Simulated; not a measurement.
**C2H4AlFS: vertical spin-state energies from a Python script**

Which spin state of C2H4AlFS lies lowest at this geometry? Aim: vertical spin-state energies, for C2H4AlFS, run from a script. SMILES: F[CH]([AlH2])C=S.

All numbers are computed with an electronic-structure code through its Python package. Level of theory: CAM-B3LYP/def2-TZVP.

## 1. The system

Bond lengths: F1–C2 1.372 Å, C2–Al3 1.981 Å, C2–C4 1.444 Å, C4–S5 1.459 Å, C2–H6 1.127 Å, Al3–H7 1.646 Å, Al3–H8 1.543 Å, C4–H9 1.147 Å. Angles: F1–C2–Al3 105.7°, F1–C2–C4 114.1°, F1–C2–H6 109.1°, Al3–C2–C4 111.5°, Al3–C2–H6 108.5°, C4–C2–H6 107.8°, C2–Al3–H7 117.4°, C2–Al3–H8 120.0°, H7–Al3–H8 113.7°, C2–C4–S5 122.4°, C2–C4–H9 123.3°, S5–C4–H9 114.1°.

No structure file is read: the coordinates are typed or built in the script.

## 2. The script

spin_c2h4alfs.py reads:

```python
"""Gap between spin states of C2H4AlFS at one geometry."""

import dft as az
from ase import Atoms


def main() -> None:
    atoms = Atoms(["F", "C", "Al", "C", "S", "H", "H", "H", "H"], positions=[
        [-0.1121, 0.0255, -1.7281],
        [0.1543, 0.4168, -0.4404],
        [0.8976, -1.1813, 0.4635],
        [-0.9909, 0.9391, 0.2665],
        [-1.7012, 2.1361, -0.1723],
        [0.9454, 1.2194, -0.4541],
        [2.4065, -1.6675, 0.0211],
        [-0.035, -2.3424, 0.867],
        [-1.476, 0.408, 1.1596],
    ])
    molecule = az.Crystal.molecule_from_ase(atoms)

    calculation = molecule.calculation()
    calculation = calculation.basis(gaussian="def2-TZVP")
    calculation = calculation.functional("CAM-B3LYP")
    found = {}
    for unpaired in [0, 2, 4]:
        r = calculation.spin("collinear", total=unpaired).run().report
        s = unpaired / 2
        found[unpaired] = r["free_energy_ev"]
        print(f"2S+1 = {unpaired + 1}: E = {found[unpaired]:.5f} eV, <S^2> = {abs(r['mean_field']['state']['spin_squared']):.3f} (pure state {s * (s + 1):.2f})")
    lowest = min(found, key=found.get)
    for unpaired, e in found.items():
        print(f"multiplicity {unpaired + 1}: {23.060548 * (e - found[lowest]):.1f} kcal/mol above the lowest")


if __name__ == "__main__":
    main()
```

## 3. What the engine is handed

The engine receives this input (first run):

```yaml
crystal:
  periodic: [false, false, false]
  atoms:
    - { symbol: F, position_ang: [-0.1121, 0.0255, -1.7281] }
    - { symbol: C, position_ang: [0.1543, 0.4168, -0.4404] }
    - { symbol: Al, position_ang: [0.8976, -1.1813, 0.4635] }
    - { symbol: C, position_ang: [-0.9909, 0.9391, 0.2665] }
    - { symbol: S, position_ang: [-1.7012, 2.1361, -0.1723] }
    - { symbol: H, position_ang: [0.9454, 1.2194, -0.4541] }
    - { symbol: H, position_ang: [2.4065, -1.6675, 0.0211] }
    - { symbol: H, position_ang: [-0.035, -2.3424, 0.867] }
    - { symbol: H, position_ang: [-1.476, 0.408, 1.1596] }
basis:
  gaussian:
    orbitals: def2-TZVP
hamiltonian:
  xc: cam_b3lyp
magnetization:
  spin_polarized: true
  initial_magnetization: 0.0
```

## 4. Running it

The run is started by

```console
python spin_c2h4alfs.py
```

The program printed:

```text
2S+1 = 1: E = -22286.32573 eV, <S^2> = 0.000 (pure state 0.00)
2S+1 = 3: E = -22284.58698 eV, <S^2> = 2.008 (pure state 2.00)
2S+1 = 5: E = -22280.51157 eV, <S^2> = 6.014 (pure state 6.00)
multiplicity 1: 0.0 kcal/mol above the lowest
multiplicity 3: 40.1 kcal/mol above the lowest
multiplicity 5: 134.1 kcal/mol above the lowest
```

Wall time 66 s (1 thread of Arm Neoverse V2, shared host); peak memory 0.74 GiB.

## 5. Inputs of later runs

The engine's inputs for the other runs:

Run 2, against run 1:

```diff
@@ -20 +20 @@
-  initial_magnetization: 0.0
+  initial_magnetization: 2.0
```

Run 3, against run 1:

```diff
@@ -20 +20 @@
-  initial_magnetization: 0.0
+  initial_magnetization: 4.0
```

## 6. What each run gave

The 3 runs, in the order started:

```csv
run,2S+1,energy from run 1 (eV),<S²>,SCF cycles,CPU time (s)
1,1,0.0000,0.00,24,18
2,3,1.7387,2.01,23,17
3,5,5.8142,6.01,39,31
```

## 7. What came out

```
        quantity             value
   runs compared                 3
          lowest  run 1 (2S+1 = 1)
next above it by          1.739 eV
```

In words: In order: multiplicity 1 (+0.00 eV), multiplicity 3 (+1.74 eV) and multiplicity 5 (+5.81 eV), all at the one geometry. The geometry is a force-field or estimated start, not a minimum of this method, and the basis set is short of its limit. All parts are taken at fixed geometry, without zero-point energy.
